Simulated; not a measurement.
# Nb2Te3: the cost of one run

Computed with an electronic-structure code (DFT PBE, scalar-relativistic, plane waves, PAW, unless a step's input says otherwise).

## 1. The starting structure

The structure is trigonal, space group P-3m1 (No. 164). The conventional cell has a = 4.520 Å, b = 4.520 Å, c = 7.032 Å, α = 90.00°, β = 90.00°, γ = 120.00°. Around Nb (site symmetry 3m) lie 7 Te at 2.72 to 3.13 Å. Te (site symmetry -3m) is surrounded by 6 Nb at 3.13 Å. Te (site symmetry 3m) is surrounded by 4 Nb at 2.72 to 2.81 Å.

Coordinates:

```cif
data_structure
_symmetry_space_group_name_H-M 'P-3m1'
_symmetry_Int_Tables_number 164
_cell_length_a 4.5198
_cell_length_b 4.5198
_cell_length_c 7.0320
_cell_angle_alpha 90.000
_cell_angle_beta 90.000
_cell_angle_gamma 120.000
_cell_volume 124.41
loop_
_atom_site_label
_atom_site_type_symbol
_atom_site_symmetry_multiplicity
_atom_site_Wyckoff_symbol
_atom_site_fract_x
_atom_site_fract_y
_atom_site_fract_z
_atom_site_occupancy
Nb1 Nb 2 d 0.33333 0.66667 0.24500 1
Te1 Te 1 a 0.00000 0.00000 0.00000 1
Te2 Te 2 d 0.33333 0.66667 0.64500 1
```

(A quick probe on a coarse mesh, which set the mesh and smearing, is not shown.)

## 3. Coarse relaxation

input.yaml reads:

```yaml
crystal:
  lattice:
    - [4.5197725537, 0.0, 0.0]
    - [-2.2598862768, 3.9142378508, 0.0]
    - [0.0, 0.0, 7.0320319172]
  atoms:
    - { symbol: Nb, position: [0.3333333333, 0.6666666667, 0.245] }
    - { symbol: Nb, position: [0.6666666667, 0.3333333333, 0.755] }
    - { symbol: Te, position: [0.0, 0.0, 0.0] }
    - { symbol: Te, position: [0.3333333333, 0.6666666667, 0.645] }
    - { symbol: Te, position: [0.6666666667, 0.3333333333, 0.355] }
basis:
  ecutwfc: 420
kpoints:
  mp_grid: { grid: [6, 6, 4] }
hamiltonian:
  xc: pbe
scf:
  occupations: { method: gaussian, width: 0.1 }
  lower_state_search: "off"
output:
  forces: true
  stress: true
  eigenvalues: true
relax:
  adjacent_minimum: "off"
  f_tol: 0.04
  max_steps: 70
  cell: { stress_tol: 0.4 }
```

Run with:

```console
$ dft run input.yaml --threads 1 --pin off --max-ram 2560MiB --backend cpu --events-out ev --progress --plain --runs-dir out
```

Q: Estimate wall time and peak memory on 1 thread of Arm Neoverse V1, shared host.

About 2.2 min, with a peak of 0.46 GiB.
